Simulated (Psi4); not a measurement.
# One shape, several levels: singlet [C2F5]+

Wanted: a comparison of 6 runs (B3LYP/cc-pVDZ, M06-2X/cc-pVDZ, M06-L/cc-pVDZ, PBE0/cc-pVDZ, SVWN5/cc-pVDZ, revPBE/cc-pVDZ) of singlet [C2F5]+. 

Program for the calculation: Psi4 1.11.

## Step 1: The molecule

The species is [C2F5]+ (7 atoms), meant as a singlet with charge +1. SMILES of the parent species: `F[C](F)C(F)(F)F`. The shape is that of a PBE0-D4/def2-TZVP optimisation. That shape belongs to the parent species and isn't relaxed for this state.

Bond lengths: F1–C2 1.312 Å, C2–F3 1.312 Å, C2–C4 1.514 Å, C4–F5 1.327 Å, C4–F6 1.327 Å, C4–F7 1.338 Å. Angles: F1–C2–F3 112.2°, F1–C2–C4 114.4°, F3–C2–C4 114.4°, C2–C4–F5 109.8°, C2–C4–F6 109.7°, C2–C4–F7 111.6°, F5–C4–F6 109.4°, F5–C4–F7 108.1°, F6–C4–F7 108.1°.

## Step 2: Energy and gradient at B3LYP/cc-pVDZ (run 1)

The input, c2f5.in:

```
memory 2.2 GB

molecule mol {
  1 1
  F      1.561030    -0.846020     0.512950
  C      0.322010    -0.468420     0.723150
  F     -0.464130    -1.481230     1.002660
  C     -0.228340     0.480800    -0.320510
  F      0.577960     1.527090    -0.444820
  F     -1.434800     0.896110     0.043240
  F     -0.333720    -0.108340    -1.516660
  units angstrom
  symmetry c1
  no_reorient
  no_com
}

set basis cc-pVDZ
set puream true
set e_convergence 1e-09
set d_convergence 1e-08
set scf_type pk
set dft_radial_points 99
set dft_spherical_points 590

e_tot, wfn = gradient("b3lyp", return_wfn=True)
oeprop(wfn, "LOWDIN_CHARGES", "QUADRUPOLE", "MAYER_INDICES", title="B3LYP")
```

Launch:

```sh
$ psi4 -i c2f5.in -o c2f5.out -n 1
```

c2f5.out:

```text
[...]
  Running in c1 symmetry.
[...]
  Nuclear repulsion =  346.112002362467138
[...]
  Multiplicity = 1
[...]
  Nalpha       = 28
  Nbeta        = 28
[...]
    Number of basis functions: 98
[...]
   @RKS iter   1:  -574.88349474220740    3.15292e-01   5.73005e-03 ADIIS/DIIS
[...]
   @RKS iter  13:  -574.99603064858331   -4.54747e-12   5.10051e-09 DIIS
[...]
    Orbital Energies [Eh]
    ---------------------
    Doubly Occupied:
       1A    -25.116492     2A    -25.116484     3A    -25.006795
       4A    -24.984473     5A    -24.984453     6A    -10.793010
       7A    -10.732499     8A     -1.661064     9A     -1.597902
      10A     -1.583440    11A     -1.493271    12A     -1.486264
      13A     -1.099443    14A     -0.981152    15A     -0.933712
      16A     -0.906329    17A     -0.885108    18A     -0.846003
      19A     -0.844056    20A     -0.799965    21A     -0.791965
      22A     -0.774509    23A     -0.718478    24A     -0.715244
      25A     -0.689049    26A     -0.676166    27A     -0.673723
      28A     -0.654678
[...]
  @RKS Final Energy:  -574.99603064858331
   => Energetics <=
    Nuclear Repulsion Energy =            346.1120023624671376
    One-Electron Energy =               -1470.7763528874040730
    Two-Electron Energy =                 600.3414864120190941
    DFT Exchange-Correlation Energy =     -50.6731665356655014
    Empirical Dispersion Energy =           0.0000000000000000
    VV10 Nonlocal Energy =                  0.0000000000000000
    Total Energy =                       -574.9960306485833144
[...]
  -Total Gradient:
     Atom            X                  Y                   Z
    ------   -----------------  -----------------  -----------------
       1        0.048997886269    -0.028484170714    -0.036716887826
       2       -0.029127016182     0.137000511906     0.057290026010
       3       -0.035618171906    -0.055007694548    -0.016268184071
       4        0.037021335717    -0.090306431833     0.035866016341
       5       -0.004464944714     0.010812164663    -0.007574794523
       6       -0.005762704360     0.010376280284    -0.007245713315
       7       -0.011043770317     0.015578390201    -0.025377122690
[...]
 Multipole Moments:
 ------------------------------------------------------------------------------------
     Multipole            Electronic (a.u.)      Nuclear  (a.u.)        Total (a.u.)
 ------------------------------------------------------------------------------------
 L = 1.  Multiply by 2.5417464519 to convert [e a0] to [Debye]
 Dipole X            :          1.0273077           -0.5308619            0.4964459
 Dipole Y            :         -0.7007914           -0.0703545           -0.7711459
 Dipole Z            :          3.3333308           -2.2824679            1.0508629
 Magnitude           :                                                    1.3947893
 L = 2.  Multiply by 1.3450342976 to convert [e a0^2] to [Debye ang]
 Quadrupole XX       :       -191.8053464          169.0598513          -22.7454951
 Quadrupole XY       :         37.0753267          -37.7290958           -0.6537691
[...]
```

Wall time 26 s (1 thread of Intel Xeon 6975P-C (Granite Rapids), shared host); peak memory 1.3 GiB.

## Step 3: Energy and forces at M06-2X/cc-pVDZ (run 2)

The input, c2f5.dat:

```
memory 2200 mb

molecule {
  1 1
  F      2.94991917    -1.59874610     0.96933502
  C      0.60851071    -0.88518551     1.36655545
  F     -0.87707859    -2.79911903     1.89475280
  C     -0.43150006     0.90858032    -0.60567612
  F      1.09218611     2.88578187    -0.84058797
  F     -2.71137904     1.69340248     0.08171176
  F     -0.63063940    -0.20473293    -2.86607202
  units au
  symmetry c1
}

set globals {
  basis cc-pVDZ
  puream true
  e_convergence 1e-09
  d_convergence 1e-08
  scf_type pk
  dft_radial_points 99
  dft_spherical_points 590
}

result, w = gradient('m06-2x', return_wfn=True)
```

Launch:

```sh
$ psi4 -n 1 c2f5.dat c2f5.out
```

c2f5.out, shortened:

```text
[...]
  Running in c1 symmetry.
[...]
  Nuclear repulsion =  346.112002489475856
[...]
  Multiplicity = 1
[...]
  Nalpha       = 28
  Nbeta        = 28
[...]
    Number of basis functions: 98
[...]
   @RKS iter   1:  -574.66225991882186    2.32917e-01   6.32500e-03 ADIIS/DIIS
[...]
   @RKS iter  13:  -574.81642615525743   -4.88853e-12   7.12786e-09 DIIS
[...]
  @RKS Final Energy:  -574.81642615525743
   => Energetics <=
    Nuclear Repulsion Energy =            346.1120024894758558
    One-Electron Energy =               -1470.2863905847793831
    Two-Electron Energy =                 579.3756666800823041
    DFT Exchange-Correlation Energy =     -30.0177047400361658
    Empirical Dispersion Energy =           0.0000000000000000
    VV10 Nonlocal Energy =                  0.0000000000000000
    Total Energy =                       -574.8164261552574317
[...]
 Multipole Moments:
 ------------------------------------------------------------------------------------
     Multipole            Electronic (a.u.)      Nuclear  (a.u.)        Total (a.u.)
 ------------------------------------------------------------------------------------
 L = 1.  Multiply by 2.5417464519 to convert [e a0] to [Debye]
 Dipole X            :          0.4619407            0.0623769            0.5243176
 Dipole Y            :         -0.7701649            0.0082463           -0.7619187
 Dipole Z            :          0.9097390            0.2681329            1.1778719
 Magnitude           :                                                    1.4976018
[...]
  -Total Gradient:
     Atom            X                  Y                   Z
    ------   -----------------  -----------------  -----------------
       1        0.065923200659    -0.034531295717    -0.039155826285
       2       -0.035094869790     0.156365103146     0.057738961421
       3       -0.045692838883    -0.069524773393    -0.012177780616
       4        0.042007615285    -0.098233908089     0.046169769894
       5        0.002085534705     0.020488243793    -0.009316205936
       6       -0.016506537342     0.014630476202    -0.004790964072
       7       -0.012776157476     0.010830970138    -0.038667224178
[...]
```

It took 49 s on 1 thread of Intel Xeon 6975P-C (Granite Rapids), shared host; peak memory 1.1 GiB.

## Step 4: Energy and forces at M06-L/cc-pVDZ (run 3)

The input, c2f5.py:

```python
import psi4

psi4.set_memory(2200000000)
psi4.set_num_threads(1)
psi4.core.set_output_file('psi4.out', False)

molecule = psi4.geometry("""
1 1
F
C 1 1.312226
F 2 1.312222 1 112.19077
C 2 1.514308 3 114.38599 1 132.43862
F 4 1.326761 2 109.75704 3 174.43932
F 4 1.326779 5 109.3566 2 120.43374
F 4 1.337522 5 108.14647 6 117.54788
units angstrom
symmetry c1
no_reorient
no_com
""")

options = {'puream': True, 'e_convergence': 1e-09, 'd_convergence': 1e-08, 'scf_type': 'pk', 'dft_radial_points': 99, 'dft_spherical_points': 590}
psi4.set_options(options)

E, wfn = psi4.gradient('m06-l/cc-pVDZ', molecule=molecule, return_wfn=True)
psi4.oeprop(wfn, 'QUADRUPOLE', 'MAYER_INDICES', 'MULLIKEN_CHARGES')
print('gradient / Eh bohr^-1')
print(E.np.round(6))
print(f'energy = {wfn.energy():.10f} Eh')
```

Launch:

```sh
$ python c2f5.py
```

psi4.out, shortened:

```text
[...]
  Running in c1 symmetry.
[...]
  Nuclear repulsion =  346.112020387941186
[...]
  Multiplicity = 1
[...]
  Nalpha       = 28
  Nbeta        = 28
[...]
    Number of basis functions: 98
[...]
   @RKS iter   1:  -574.86323300090908    2.76152e-01   5.05194e-03 ADIIS/DIIS
[...]
   @RKS iter  13:  -574.94614913523992   -5.20686e-11   4.42143e-09 DIIS
[...]
  @RKS Final Energy:  -574.94614913523992
   => Energetics <=
    Nuclear Repulsion Energy =            346.1120203879411861
    One-Electron Energy =               -1470.6744931262337559
    Two-Electron Energy =                 612.2755530159167847
    DFT Exchange-Correlation Energy =     -62.6592294128640290
    Empirical Dispersion Energy =           0.0000000000000000
    VV10 Nonlocal Energy =                  0.0000000000000000
    Total Energy =                       -574.9461491352399207
[...]
  -Total Gradient:
     Atom            X                  Y                   Z
    ------   -----------------  -----------------  -----------------
       1       -0.027715775299    -0.008145881363    -0.062485850762
       2        0.067999708063     0.109377363326     0.073520650534
       3       -0.027725133986    -0.060917938244     0.016063099134
       4        0.027850828380    -0.080527804593    -0.054143662647
       5       -0.005899940165     0.014905799423     0.004657156568
       6       -0.005884532455     0.009922596335     0.012023468858
       7       -0.028452378637     0.015329910201     0.010329166233
[...]
 Multipole Moments:
 ------------------------------------------------------------------------------------
     Multipole            Electronic (a.u.)      Nuclear  (a.u.)        Total (a.u.)
 ------------------------------------------------------------------------------------
[...]
  Mulliken Charges: (a.u.)
   Center  Symbol    Alpha    Beta     Spin     Total
       1     F     4.47850  4.47850  0.00000  0.04300
       2     C     2.70638  2.70638  0.00000  0.58723
       3     F     4.47850  4.47850  0.00000  0.04300
       4     C     2.68670  2.68670  0.00000  0.62660
       5     F     4.55569  4.55569  0.00000 -0.11138
       6     F     4.55571  4.55571  0.00000 -0.11143
       7     F     4.53852  4.53852  0.00000 -0.07703
   Total alpha = 28.00000, Total beta = 28.00000, Total charge =  1.00000
  Mayer Bond Indices:
[...]
```

Standard output:

```text
gradient / Eh bohr^-1
[[-0.027716 -0.008146 -0.062486]
 [ 0.068     0.109377  0.073521]
 [-0.027725 -0.060918  0.016063]
 [ 0.027851 -0.080528 -0.054144]
 [-0.0059    0.014906  0.004657]
 [-0.005885  0.009923  0.012023]
 [-0.028452  0.01533   0.010329]]
energy = -574.9461491352 Eh
```

It took 46 s on 1 thread of Intel Xeon 6975P-C (Granite Rapids), shared host; peak memory 1.1 GiB.

Runs 4 to 5 aren't shown in full; the table further down has their settings and results.

## Step 5: The energy at revPBE/cc-pVDZ (run 6)

The input, c2f5.xyz:

```xyz
7
C2F5
F      1.561030    -0.846020     0.512950
C      0.322010    -0.468420     0.723150
F     -0.464130    -1.481230     1.002660
C     -0.228340     0.480800    -0.320510
F      0.577960     1.527090    -0.444820
F     -1.434800     0.896110     0.043240
F     -0.333720    -0.108340    -1.516660
```

The input, job.py:

```python
import psi4

psi4.set_memory(2200000000)
psi4.set_num_threads(1)
psi4.set_output_file('psi4.out', False)

with open('c2f5.xyz') as f:
    atoms = ''.join(f.readlines()[2:])
geom = psi4.geometry('1 1\n' + atoms + 'symmetry c1\nno_reorient\nno_com')

psi4.set_options({
    'basis': 'cc-pVDZ',
    'puream': True,
    'e_convergence': 1e-09,
    'd_convergence': 1e-08,
    'scf_type': 'pk',
    'dft_radial_points': 99,
    'dft_spherical_points': 590,
})

energy_value, wavefunction = psi4.energy("revpbe", return_wfn=True)
print(f'total energy {energy_value:.8f} hartree = {energy_value * 27.211386:.5f} eV')
```

Launch:

```sh
$ python job.py
```

psi4.out:

```text
[...]
  Running in c1 symmetry.
[...]
  Nuclear repulsion =  346.112002362467138
[...]
  Multiplicity = 1
[...]
  Nalpha       = 28
  Nbeta        = 28
[...]
    Number of basis functions: 98
[...]
   @RKS iter   1:  -574.77295770494914    3.62602e-01   4.40783e-03 ADIIS/DIIS
[...]
   @RKS iter  13:  -574.83868950836347   -4.24052e-11   6.58991e-09 DIIS
[...]
    Orbital Energies [Eh]
    ---------------------
    Doubly Occupied:
       1A    -24.688893     2A    -24.688880     3A    -24.589024
       4A    -24.563084     5A    -24.563060     6A    -10.479366
       7A    -10.429004     8A     -1.545868     9A     -1.484583
      10A     -1.473486    11A     -1.386415    12A     -1.377222
      13A     -1.013707    14A     -0.902316    15A     -0.858299
      16A     -0.830671    17A     -0.812587    18A     -0.774718
      19A     -0.773002    20A     -0.721883    21A     -0.720676
      22A     -0.695213    23A     -0.645699    24A     -0.644014
      25A     -0.621434    26A     -0.602701    27A     -0.601998
      28A     -0.581564
[...]
  @RKS Final Energy:  -574.83868950836347
   => Energetics <=
    Nuclear Repulsion Energy =            346.1120023624671376
    One-Electron Energy =               -1470.8088889164500870
    Two-Electron Energy =                 612.3640076304461672
    DFT Exchange-Correlation Energy =     -62.5058105848267189
    Empirical Dispersion Energy =           0.0000000000000000
    VV10 Nonlocal Energy =                  0.0000000000000000
    Total Energy =                       -574.8386895083634727
[...]
 Multipole Moments:
 ------------------------------------------------------------------------------------
     Multipole            Electronic (a.u.)      Nuclear  (a.u.)        Total (a.u.)
 ------------------------------------------------------------------------------------
 L = 1.  Multiply by 2.5417464519 to convert [e a0] to [Debye]
 Dipole X            :          0.9964674           -0.5308619            0.4656055
 Dipole Y            :         -0.6950329           -0.0703545           -0.7653874
 Dipole Z            :          3.2134602           -2.2824679            0.9309923
 Magnitude           :                                                    1.2920344
[...]
```

Standard output:

```text
total energy -574.83868951 hartree = -15642.15747 eV
```

Wall time 15 s (1 thread of Intel Xeon 6975P-C (Granite Rapids), shared host); peak memory 1.3 GiB.

## Step 6: The series

```
run           level      task  energy (Eh)  HOMO energy (eV)  LUMO energy (eV)  HOMO–LUMO gap (eV)  wall time
  1   B3LYP/cc-pVDZ  gradient  -574.996031            -17.81            -13.43                4.39       26 s
  2  M06-2X/cc-pVDZ  gradient  -574.816426            -20.44            -12.21                8.23       49 s
  3   M06-L/cc-pVDZ  gradient  -574.946149            -16.62            -14.01                2.60       46 s
  4    PBE0/cc-pVDZ  gradient  -574.452317            -18.23            -13.20                5.03       29 s
  5   SVWN5/cc-pVDZ    energy  -571.193475            -16.14            -14.17                1.97       14 s
  6  revPBE/cc-pVDZ    energy  -574.838690            -15.83            -13.78                2.04       15 s
```

## Step 7: What came out

| quantity | value |
| --- | --- |
| run 6: total energy | -574.83869 Eh |
| run 6: HOMO energy | -15.83 eV |
| run 6: LUMO energy | -13.78 eV |
| run 6: HOMO–LUMO gap | 2.04 eV |

The HOMO–LUMO gap runs from 1.97 eV (SVWN5/cc-pVDZ) to 8.23 eV (M06-2X/cc-pVDZ). Totals of different functionals can't be ranked against each other. All runs together took 3 min, the longest 49 s.
